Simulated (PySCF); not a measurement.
**C₈H₆S₂: NMR shifts and electronic excitations in gas and solvents**

Aim: compute the NMR shifts and electronic excitations of C₈H₆S₂ (`c1csc(-c2cccs2)c1`), and see what a dielectric continuum does where one was used.

Programs: PySCF 2.14.0, with density-fitted response routines of our own. Each step states its level of theory. These are calculated values for one molecule, in the gas phase or a continuum, unless marked as measured. Atoms are numbered from 0 throughout.

## 1. The starting structure

16 atoms, charge 0, multiplicity 1; geometry from: GFN2-xTB.

Bonds of the start (Å): C0–C1 1.36, C1–S2 1.72, S2–C3 1.74, C3–C4 1.43, C4–C5 1.37, C5–C6 1.41, C6–C7 1.36, C7–S8 1.72, C3–C9 1.37, C9–C0 1.41, S8–C4 1.74, C0–H10 1.08, C1–H11 1.07, C5–H12 1.08, C6–H13 1.08, C7–H14 1.07, C9–H15 1.08.

## 2. Geometry optimisation at PBE0-D3(BJ)/def2-SVP

What the job is given:

```
{"job": {"xc": "PBE0", "basis": "def2-SVP", "d3": "d3bj", "grid": 1, "kind": "geom"}, "charge": 0, "multiplicity": 1}
C      2.847761     0.831262    -0.463018
C      3.139386    -0.186339     0.387968
S      1.727224    -0.989935     0.949203
C      0.710440     0.070949     0.014120
C     -0.710791    -0.071102     0.032855
C     -1.467277    -0.979973     0.724777
C     -2.849668    -0.829701     0.505447
C     -3.138806     0.187396    -0.347130
S     -1.724642     0.989100    -0.905984
C      1.464864     0.981076    -0.678523
H      3.593675     1.454742    -0.922618
H      4.099764    -0.520761     0.726294
H     -1.035437    -1.726863     1.367208
H     -3.597162    -1.452523     0.963353
H     -4.098164     0.522469    -0.687982
H      1.031233     1.729148    -1.318332
```

The log of the run:

```text
step   0  E = -1103.73665530  max force = 0.012094
step   1  E = -1103.73894929  max force = 0.001672
step   2  E = -1103.73895485  max force = 0.000926
step   3  E = -1103.73896664  max force = 0.000388
optimisation converged
```

It took 2.6 min on 1 thread, shared host.

The steps of the relaxation:

| step | energy from step 0 (eV) | largest force component (eV/Å) |
| --- | --- | --- |
| 0 | 0.0000 | 0.6219 |
| 1 | -0.0624 | 0.0860 |
| 2 | -0.0626 | 0.0476 |
| 3 | -0.0629 | 0.0200 |

Distances of close pairs at the start and the end, largest changes first:

| bond | before (Å) | after (Å) | change (Å) |
| --- | --- | --- | --- |
| C3–C4 | 1.428 | 1.448 | +0.020 |
| C1–H11 | 1.072 | 1.089 | +0.017 |
| C7–H14 | 1.072 | 1.089 | +0.017 |
| C9–H15 | 1.076 | 1.091 | +0.016 |
| C5–H12 | 1.076 | 1.091 | +0.016 |
| C0–H10 | 1.075 | 1.091 | +0.015 |
| C6–H13 | 1.075 | 1.091 | +0.015 |
| C0–C1 | 1.358 | 1.370 | +0.012 |

The end geometry stands in the next job.

| at the end point | value |
| --- | --- |
| point group (found at 0.08 Å tolerance) | C2h |
| rotational constants (GHz, main isotopes) | 2.698, 0.658, 0.529 |
| dipole moment (D) | 0.00 |

## 3. Nuclear shieldings: PBE0/pcSseg-1 in chloroform

What the job is given:

```
{"job": {"kind": "nmr", "xc": "PBE0", "basis": "pcSseg-1", "solvent": "chloroform", "pop": true}, "charge": 0, "multiplicity": 1}
C      2.860585     0.845973    -0.478835
C      3.148912    -0.178140     0.384576
S      1.726023    -0.964443     0.936528
C      0.706537     0.083857     0.003768
C     -0.733190    -0.070689     0.033971
C     -1.491915    -0.984002     0.737257
C     -2.886336    -0.834844     0.519717
C     -3.176739     0.187453    -0.345149
S     -1.755287     0.974306    -0.899733
C      1.466519     0.997472    -0.697563
H      3.623043     1.472309    -0.943181
H      4.125282    -0.515665     0.728839
H     -1.052179    -1.739312     1.390801
H     -3.647512    -1.461390     0.985861
H     -4.153771     0.523341    -0.689135
H      1.028130     1.754481    -1.350017
```

Level: GIAO PBE0/pcSseg-1 NMR shielding, non-relativistic, IEF-PCM chloroform.

The log of the run:

```text
coarse grid: 15656 points
cycle   1  E = -1104.0106250453  dE =  1.974e+00  |g| = 3.753e-01  |ddm| = 4.494e+00
cycle   2  E = -1103.9876434284  dE =  2.298e-02  |g| = 4.785e-01  |ddm| = 9.419e-01
cycle   3  E = -1104.0480352983  dE = -6.039e-02  |g| = 7.595e-02  |ddm| = 5.365e-01
cycle   4  E = -1104.0492262676  dE = -1.191e-03  |g| = 4.031e-02  |ddm| = 1.236e-01
cycle   5  E = -1104.0496246051  dE = -3.983e-04  |g| = 1.314e-02  |ddm| = 6.011e-02
cycle   6  E = -1104.0496680042  dE = -4.340e-05  |g| = 3.603e-03  |ddm| = 1.667e-02
cycle   7  E = -1104.0496711113  dE = -3.107e-06  |g| = 1.078e-03  |ddm| = 4.265e-03
final grid: 145392 points
cycle   8  E = -1104.1144448165  dE = -1.903e-05  |g| = 1.097e-02  |ddm| = 4.554e-02
cycle   9  E = -1104.1144186154  dE =  2.620e-05  |g| = 1.477e-02  |ddm| = 2.752e-02
cycle  10  E = -1104.1144761851  dE = -5.757e-05  |g| = 4.721e-04  |ddm| = 1.689e-02
cycle  11  E = -1104.1144762279  dE = -4.289e-08  |g| = 2.777e-04  |ddm| = 7.842e-04
cycle  12  E = -1104.1144762470  dE = -1.903e-08  |g| = 4.797e-05  |ddm| = 2.775e-04
cycle  13  E = -1104.1144762474  dE = -4.254e-10  |g| = 2.552e-05  |ddm| = 7.667e-05
converged SCF energy = -1104.1144762474

GIAO shielding tensors (ppm)
atom      isotropic    diamagn.    paramagn.     s11        s22        s33       span
  0 C       51.334     253.234    -201.900    -30.472     37.997    146.478    176.950
  1 C       52.664     263.938    -211.274    -39.133     56.977    140.148    179.281
  2 S      287.722    1057.227    -769.505    160.850    311.256    391.059    230.209
  3 C       39.181     258.593    -219.411    -29.642     25.637    121.549    151.191
  4 C       39.191     258.525    -219.334    -29.671     25.646    121.598    151.269
  5 C       57.049     249.340    -192.292    -14.508     42.717    142.936    157.443
  6 C       51.356     253.253    -201.897    -30.471     37.999    146.540    177.011
  7 C       52.667     264.030    -211.362    -39.147     57.024    140.125    179.273
  8 S      287.695    1057.217    -769.523    161.262    310.825    390.996    229.734
  9 C       57.103     249.347    -192.244    -14.459     42.717    143.051    157.510
 10 H       24.071      28.666      -4.596     20.847     24.279     27.086      6.239
 11 H       24.038      29.662      -5.624     20.873     24.286     26.956      6.083
 12 H       23.748      31.030      -7.283     18.914     24.407     27.922      9.008
 13 H       24.070      28.644      -4.574     20.845     24.280     27.083      6.238
 14 H       24.037      29.662      -5.624     20.872     24.287     26.953      6.081
 15 H       23.750      31.036      -7.286     18.929     24.407     27.914      8.984
```

Run time: 1.7 min. Hardware: 1 thread, shared host.

The references, computed at this level on geometries of the same kind, shield at (ppm): ¹H TMS 31.25, ¹³C TMS 185.2, ³³S CS2 495. Their shielding less the atom's gives the shift. The references are single molecules in the same continuum. Atoms listed in one row are averaged.

| atoms | environment | σ (ppm) | δ (ppm) |
| --- | --- | --- | --- |
| C3, C4 | substituted aromatic carbon next to the ring sulfur | 39.2 | 146.0 |
| C0, C6 | aromatic CH | 51.3 | 133.8 |
| C1, C7 | aromatic CH next to the ring sulfur | 52.7 | 132.5 |
| C5, C9 | aromatic CH | 57.1 | 128.1 |
| H12, H15 | hydrogen on an aromatic CH | 23.75 | 7.50 |
| H11, H14 | hydrogen on an aromatic CH next to the ring sulfur | 24.04 | 7.21 |
| H10, H13 | hydrogen on an aromatic CH | 24.07 | 7.18 |
| S2, S8 | aromatic ring sulfur | 288 | 208 |

Charges from the same density, by scheme (e):

| atoms | Mulliken | IAO | Hirshfeld | ESP fit |
| --- | --- | --- | --- | --- |
| C0, C6 | -0.04 | -0.18 | -0.07 | -0.37 |
| C1, C7 | -0.28 | -0.32 | -0.08 | -0.17 |
| S2, S8 | 0.29 | 0.33 | 0.11 | 0.02 |
| C3, C4 | -0.30 | -0.16 | -0.05 | -0.08 |
| C5, C9 | -0.05 | -0.19 | -0.08 | 0.00 |

Mayer bond orders: C0–C1 1.56, C1–S2 1.16, S2–C3 1.15, C3–C4 1.05, C4–C5 1.52, C5–C6 1.29, C6–C7 1.56, C7–S8 1.16, C3–C9 1.52, C9–C0 1.29, S8–C4 1.15.

Ring of atoms C0, C1, S2, C3, C9: NICS(0) -11.0, NICS(1) -10.0, NICS(1)zz -22.1 ppm (means of both faces).

Ring of atoms C4, C5, C6, C7, S8: NICS(0) -11.0, NICS(1) -10.0, NICS(1)zz -22.1 ppm (means of both faces).

## 4. NMR shieldings: PBE0/pcSseg-1 in dichloromethane

Settings changed since step 3:

```diff
@@ -1,2 +1,2 @@
-{"job": {"kind": "nmr", "xc": "PBE0", "basis": "pcSseg-1", "solvent": "chloroform", "pop": true}, "charge": 0, "multiplicity": 1}
+{"job": {"kind": "nmr", "xc": "PBE0", "basis": "pcSseg-1", "solvent": "dichloromethane", "pop": false}, "charge": 0, "multiplicity": 1}
 C      2.860585     0.845973    -0.478835
```

Level: GIAO PBE0/pcSseg-1 NMR shielding, non-relativistic, IEF-PCM dichloromethane.

The log of the run:

```text
coarse grid: 15656 points
cycle   1  E = -1104.0121351849  dE =  1.972e+00  |g| = 3.737e-01  |ddm| = 4.494e+00
cycle   2  E = -1103.9903286215  dE =  2.181e-02  |g| = 4.733e-01  |ddm| = 9.248e-01
cycle   3  E = -1104.0493298138  dE = -5.900e-02  |g| = 7.434e-02  |ddm| = 5.225e-01
cycle   4  E = -1104.0504514200  dE = -1.122e-03  |g| = 3.992e-02  |ddm| = 1.191e-01
cycle   5  E = -1104.0508464408  dE = -3.950e-04  |g| = 1.244e-02  |ddm| = 5.813e-02
cycle   6  E = -1104.0508850671  dE = -3.863e-05  |g| = 3.404e-03  |ddm| = 1.568e-02
cycle   7  E = -1104.0508878283  dE = -2.761e-06  |g| = 1.030e-03  |ddm| = 3.994e-03
final grid: 145392 points
cycle   8  E = -1104.1156500739  dE = -1.939e-05  |g| = 1.088e-02  |ddm| = 4.571e-02
cycle   9  E = -1104.1156254139  dE =  2.466e-05  |g| = 1.453e-02  |ddm| = 2.697e-02
cycle  10  E = -1104.1156809856  dE = -5.557e-05  |g| = 4.229e-04  |ddm| = 1.637e-02
cycle  11  E = -1104.1156810185  dE = -3.290e-08  |g| = 2.570e-04  |ddm| = 7.063e-04
cycle  12  E = -1104.1156810347  dE = -1.622e-08  |g| = 4.740e-05  |ddm| = 2.565e-04
cycle  13  E = -1104.1156810352  dE = -4.554e-10  |g| = 2.225e-05  |ddm| = 7.203e-05
converged SCF energy = -1104.1156810352

GIAO shielding tensors (ppm)
atom      isotropic    diamagn.    paramagn.     s11        s22        s33       span
  0 C       51.138     253.229    -202.090    -30.694     37.544    146.564    177.258
  1 C       52.339     263.919    -211.580    -39.459     56.313    140.164    179.622
  2 S      288.039    1057.180    -769.141    161.942    311.678    390.498    228.556
  3 C       39.374     258.656    -219.282    -29.471     26.015    121.579    151.050
  4 C       39.383     258.588    -219.205    -29.501     26.022    121.627    151.128
  5 C       56.843     249.264    -192.422    -14.645     42.154    143.018    157.662
  6 C       51.160     253.248    -202.088    -30.693     37.546    146.627    177.320
  7 C       52.342     264.011    -211.669    -39.473     56.360    140.141    179.614
  8 S      288.010    1057.170    -769.160    162.351    311.246    390.433    228.082
  9 C       56.896     249.270    -192.374    -14.597     42.152    143.133    157.730
 10 H       24.024      28.651      -4.627     20.786     24.237     27.048      6.261
 11 H       23.976      29.629      -5.652     20.792     24.223     26.914      6.122
 12 H       23.706      30.965      -7.260     18.861     24.372     27.884      9.023
 13 H       24.023      28.629      -4.606     20.785     24.238     27.045      6.261
 14 H       23.976      29.629      -5.653     20.791     24.224     26.912      6.120
 15 H       23.708      30.971      -7.263     18.876     24.373     27.876      9.000
```

It took 96 s on 1 thread, shared host.

This run: δ C3 145.9, C0 134.2, C1 133.0, C5 128.5, H12 7.54, H11 7.27 ppm (means over like atoms).

## 5. NMR shieldings: PBE0/pcSseg-1 in methanol

Settings changed since step 4:

```diff
@@ -1,2 +1,2 @@
-{"job": {"kind": "nmr", "xc": "PBE0", "basis": "pcSseg-1", "solvent": "dichloromethane", "pop": false}, "charge": 0, "multiplicity": 1}
+{"job": {"kind": "nmr", "xc": "PBE0", "basis": "pcSseg-1", "solvent": "methanol", "pop": false}, "charge": 0, "multiplicity": 1}
 C      2.860585     0.845973    -0.478835
```

Level: GIAO PBE0/pcSseg-1 NMR shielding, non-relativistic, IEF-PCM methanol.

The log of the run:

```text
coarse grid: 15656 points
cycle   1  E = -1104.0135231835  dE =  1.971e+00  |g| = 3.722e-01  |ddm| = 4.494e+00
cycle   2  E = -1103.9927476868  dE =  2.078e-02  |g| = 4.688e-01  |ddm| = 9.106e-01
cycle   3  E = -1104.0505444151  dE = -5.780e-02  |g| = 7.295e-02  |ddm| = 5.107e-01
cycle   4  E = -1104.0516110796  dE = -1.067e-03  |g| = 3.951e-02  |ddm| = 1.153e-01
cycle   5  E = -1104.0520010471  dE = -3.900e-04  |g| = 1.185e-02  |ddm| = 5.630e-02
cycle   6  E = -1104.0520359216  dE = -3.487e-05  |g| = 3.241e-03  |ddm| = 1.489e-02
cycle   7  E = -1104.0520384138  dE = -2.492e-06  |g| = 9.928e-04  |ddm| = 3.782e-03
final grid: 145392 points
cycle   8  E = -1104.1167897622  dE = -1.970e-05  |g| = 1.081e-02  |ddm| = 4.588e-02
cycle   9  E = -1104.1167664015  dE =  2.336e-05  |g| = 1.432e-02  |ddm| = 2.649e-02
cycle  10  E = -1104.1168202891  dE = -5.389e-05  |g| = 3.833e-04  |ddm| = 1.593e-02
cycle  11  E = -1104.1168203151  dE = -2.608e-08  |g| = 2.389e-04  |ddm| = 6.469e-04
cycle  12  E = -1104.1168203291  dE = -1.394e-08  |g| = 4.756e-05  |ddm| = 2.394e-04
cycle  13  E = -1104.1168203296  dE = -4.788e-10  |g| = 2.033e-05  |ddm| = 6.958e-05
converged SCF energy = -1104.1168203296

GIAO shielding tensors (ppm)
atom      isotropic    diamagn.    paramagn.     s11        s22        s33       span
  0 C       50.950     253.221    -202.272    -30.905     37.113    146.641    177.546
  1 C       52.021     263.901    -211.881    -39.783     55.672    140.173    179.956
  2 S      288.291    1057.133    -768.841    162.967    311.964    389.943    226.976
  3 C       39.570     258.720    -219.150    -29.298     26.389    121.617    150.915
  4 C       39.578     258.651    -219.073    -29.328     26.396    121.666    150.993
  5 C       56.646     249.191    -192.545    -14.771     41.612    143.097    157.868
  6 C       50.972     253.241    -202.269    -30.904     37.115    146.704    177.607
  7 C       52.024     263.994    -211.970    -39.798     55.719    140.150    179.948
  8 S      288.262    1057.122    -768.860    163.374    311.534    389.878    226.504
  9 C       56.699     249.195    -192.496    -14.724     41.608    143.213    157.937
 10 H       23.980      28.637      -4.657     20.729     24.198     27.012      6.283
 11 H       23.918      29.599      -5.680     20.717     24.164     26.874      6.158
 12 H       23.665      30.903      -7.237     18.810     24.339     27.847      9.038
 13 H       23.979      28.616      -4.637     20.727     24.199     27.009      6.282
 14 H       23.918      29.599      -5.681     20.716     24.165     26.872      6.156
 15 H       23.668      30.908      -7.241     18.825     24.339     27.839      9.014
```

Run time: 91 s. Hardware: 1 thread, shared host.

In short: δ C3 145.9, C0 134.5, C1 133.4, C5 128.8, H12 7.57, H11 7.32 ppm (means over like atoms).

## 6. NMR shieldings: WP04/pcSseg-1 in chloroform

Settings changed since step 5:

```diff
@@ -1,2 +1,2 @@
-{"job": {"kind": "nmr", "xc": "PBE0", "basis": "pcSseg-1", "solvent": "methanol", "pop": false}, "charge": 0, "multiplicity": 1}
+{"job": {"kind": "nmr", "xc": "WP04", "basis": "pcSseg-1", "solvent": "chloroform", "pop": false}, "charge": 0, "multiplicity": 1}
 C      2.860585     0.845973    -0.478835
```

Method: GIAO WP04/pcSseg-1 NMR shielding, non-relativistic, IEF-PCM chloroform.

The log of the run:

```text
coarse grid: 15656 points
cycle   1  E = -1119.7947598526  dE =  1.725e+00  |g| = 6.436e-01  |ddm| = 4.530e+00
cycle   2  E = -1119.7114891401  dE =  8.327e-02  |g| = 8.218e-01  |ddm| = 1.538e+00
cycle   3  E = -1119.8944296035  dE = -1.829e-01  |g| = 1.747e-01  |ddm| = 9.816e-01
cycle   4  E = -1119.9016178660  dE = -7.188e-03  |g| = 5.513e-02  |ddm| = 2.384e-01
cycle   5  E = -1119.9022825314  dE = -6.647e-04  |g| = 2.559e-02  |ddm| = 8.275e-02
cycle   6  E = -1119.9024309888  dE = -1.485e-04  |g| = 9.202e-03  |ddm| = 3.095e-02
cycle   7  E = -1119.9024515179  dE = -2.053e-05  |g| = 2.979e-03  |ddm| = 9.980e-03
cycle   8  E = -1119.9024538621  dE = -2.344e-06  |g| = 1.559e-04  |ddm| = 2.822e-03
final grid: 145392 points
cycle   9  E = -1119.9946305844  dE = -4.342e-05  |g| = 7.599e-03  |ddm| = 5.248e-02
cycle  10  E = -1119.9946099712  dE =  2.061e-05  |g| = 1.143e-02  |ddm| = 1.960e-02
cycle  11  E = -1119.9946461477  dE = -3.618e-05  |g| = 1.052e-03  |ddm| = 1.330e-02
cycle  12  E = -1119.9946464194  dE = -2.717e-07  |g| = 4.189e-04  |ddm| = 1.600e-03
cycle  13  E = -1119.9946464590  dE = -3.956e-08  |g| = 1.627e-04  |ddm| = 4.827e-04
cycle  14  E = -1119.9946464650  dE = -6.044e-09  |g| = 6.088e-05  |ddm| = 2.073e-04
cycle  15  E = -1119.9946464659  dE = -8.431e-10  |g| = 2.652e-05  |ddm| = 8.219e-05
converged SCF energy = -1119.9946464659

GIAO shielding tensors (ppm)
atom      isotropic    diamagn.    paramagn.     s11        s22        s33       span
  0 C       39.321     253.409    -214.088    -43.530     26.954    134.539    178.068
  1 C       38.200     263.467    -225.267    -54.853     42.438    127.015    181.868
  2 S      239.623    1061.510    -821.887    105.396    275.335    338.138    232.742
  3 C       23.790     259.588    -235.798    -44.694      7.768    108.297    152.990
  4 C       23.800     259.526    -235.725    -44.726      7.786    108.342    153.068
  5 C       44.977     251.326    -206.348    -27.502     30.965    131.468    158.970
  6 C       39.343     253.410    -214.068    -43.529     26.959    134.598    178.126
  7 C       38.205     263.540    -225.335    -54.866     42.485    126.997    181.863
  8 S      239.585    1061.503    -821.917    105.818    274.909    338.029    232.211
  9 C       45.031     251.345    -206.313    -27.447     30.971    131.570    159.017
 10 H       24.687      28.797      -4.110     21.746     25.022     27.293      5.547
 11 H       24.568      29.545      -4.977     21.708     24.902     27.093      5.385
 12 H       24.435      32.365      -7.930     19.920     24.775     28.610      8.690
 13 H       24.686      28.761      -4.075     21.744     25.023     27.291      5.547
 14 H       24.567      29.534      -4.967     21.707     24.903     27.090      5.383
 15 H       24.437      32.375      -7.938     19.934     24.776     28.601      8.667
```

It took 99 s on 1 thread, shared host.

In short: δ C3 149.3, C1 134.9, C0 133.8, C5 128.1, H12 7.11, H11 6.98 ppm (means over like atoms).

## 7. Nuclear shieldings: wB97X-D/pcSseg-1 in chloroform

Settings changed since step 6:

```diff
@@ -1,2 +1,2 @@
-{"job": {"kind": "nmr", "xc": "WP04", "basis": "pcSseg-1", "solvent": "chloroform", "pop": false}, "charge": 0, "multiplicity": 1}
+{"job": {"kind": "nmr", "xc": "wB97X-D", "basis": "pcSseg-1", "solvent": "chloroform", "pop": false}, "charge": 0, "multiplicity": 1}
 C      2.860585     0.845973    -0.478835
```

Method: GIAO wB97X-D/pcSseg-1 NMR shielding, non-relativistic, IEF-PCM chloroform.

The log of the run:

```text
coarse grid: 15656 points
cycle   1  E = -1104.5246705640  dE =  2.384e+00  |g| = 3.223e-01  |ddm| = 4.361e+00
cycle   2  E = -1104.5464938305  dE = -2.182e-02  |g| = 2.522e-01  |ddm| = 6.916e-01
cycle   3  E = -1104.5607640517  dE = -1.427e-02  |g| = 6.978e-02  |ddm| = 2.777e-01
cycle   4  E = -1104.5621104660  dE = -1.346e-03  |g| = 2.240e-02  |ddm| = 1.168e-01
cycle   5  E = -1104.5622379151  dE = -1.274e-04  |g| = 9.163e-03  |ddm| = 3.720e-02
cycle   6  E = -1104.5622623407  dE = -2.443e-05  |g| = 1.015e-03  |ddm| = 1.184e-02
cycle   7  E = -1104.5622632777  dE = -9.370e-07  |g| = 3.113e-04  |ddm| = 3.690e-03
final grid: 145392 points
cycle   8  E = -1104.6319953975  dE = -1.751e-04  |g| = 4.512e-03  |ddm| = 5.720e-02
cycle   9  E = -1104.6319980392  dE = -2.642e-06  |g| = 2.722e-03  |ddm| = 8.987e-03
cycle  10  E = -1104.6319993695  dE = -1.330e-06  |g| = 6.463e-04  |ddm| = 3.422e-03
cycle  11  E = -1104.6319994830  dE = -1.135e-07  |g| = 2.402e-04  |ddm| = 9.661e-04
cycle  12  E = -1104.6319994962  dE = -1.325e-08  |g| = 9.359e-05  |ddm| = 3.562e-04
cycle  13  E = -1104.6319994987  dE = -2.429e-09  |g| = 1.405e-05  |ddm| = 1.293e-04
cycle  14  E = -1104.6319994988  dE = -1.194e-10  |g| = 8.761e-06  |ddm| = 5.434e-05
converged SCF energy = -1104.6319994988

GIAO shielding tensors (ppm)
atom      isotropic    diamagn.    paramagn.     s11        s22        s33       span
  0 C       50.538     253.901    -203.363    -34.408     38.618    147.403    181.811
  1 C       50.412     264.335    -213.923    -45.006     54.985    141.259    186.265
  2 S      283.257    1057.750    -774.493    149.537    316.865    383.369    233.832
  3 C       37.177     259.391    -222.214    -36.850     25.438    122.942    159.791
  4 C       37.184     259.326    -222.143    -36.890     25.454    122.988    159.878
  5 C       55.980     250.546    -194.566    -18.718     42.879    143.779    162.497
  6 C       50.557     253.921    -203.364    -34.409     38.618    147.464    181.873
  7 C       50.413     264.423    -214.011    -45.023     55.027    141.235    186.257
  8 S      283.234    1057.738    -774.503    149.965    316.428    383.310    233.346
  9 C       56.036     250.550    -194.514    -18.667     42.882    143.893    162.560
 10 H       24.188      28.601      -4.414     20.956     24.376     27.231      6.276
 11 H       24.090      29.468      -5.378     20.975     24.369     26.927      5.952
 12 H       23.848      31.241      -7.393     19.014     24.433     28.098      9.084
 13 H       24.187      28.576      -4.390     20.954     24.377     27.229      6.275
 14 H       24.089      29.465      -5.375     20.974     24.369     26.924      5.950
 15 H       23.851      31.245      -7.394     19.029     24.433     28.090      9.061
```

It took 2.1 min on 1 thread, shared host.

In short: δ C3 148.1, C1 134.9, C0 134.7, C5 129.3, H12 7.51, H11 7.27 ppm (means over like atoms).

(Continued in part 2 of 2.)
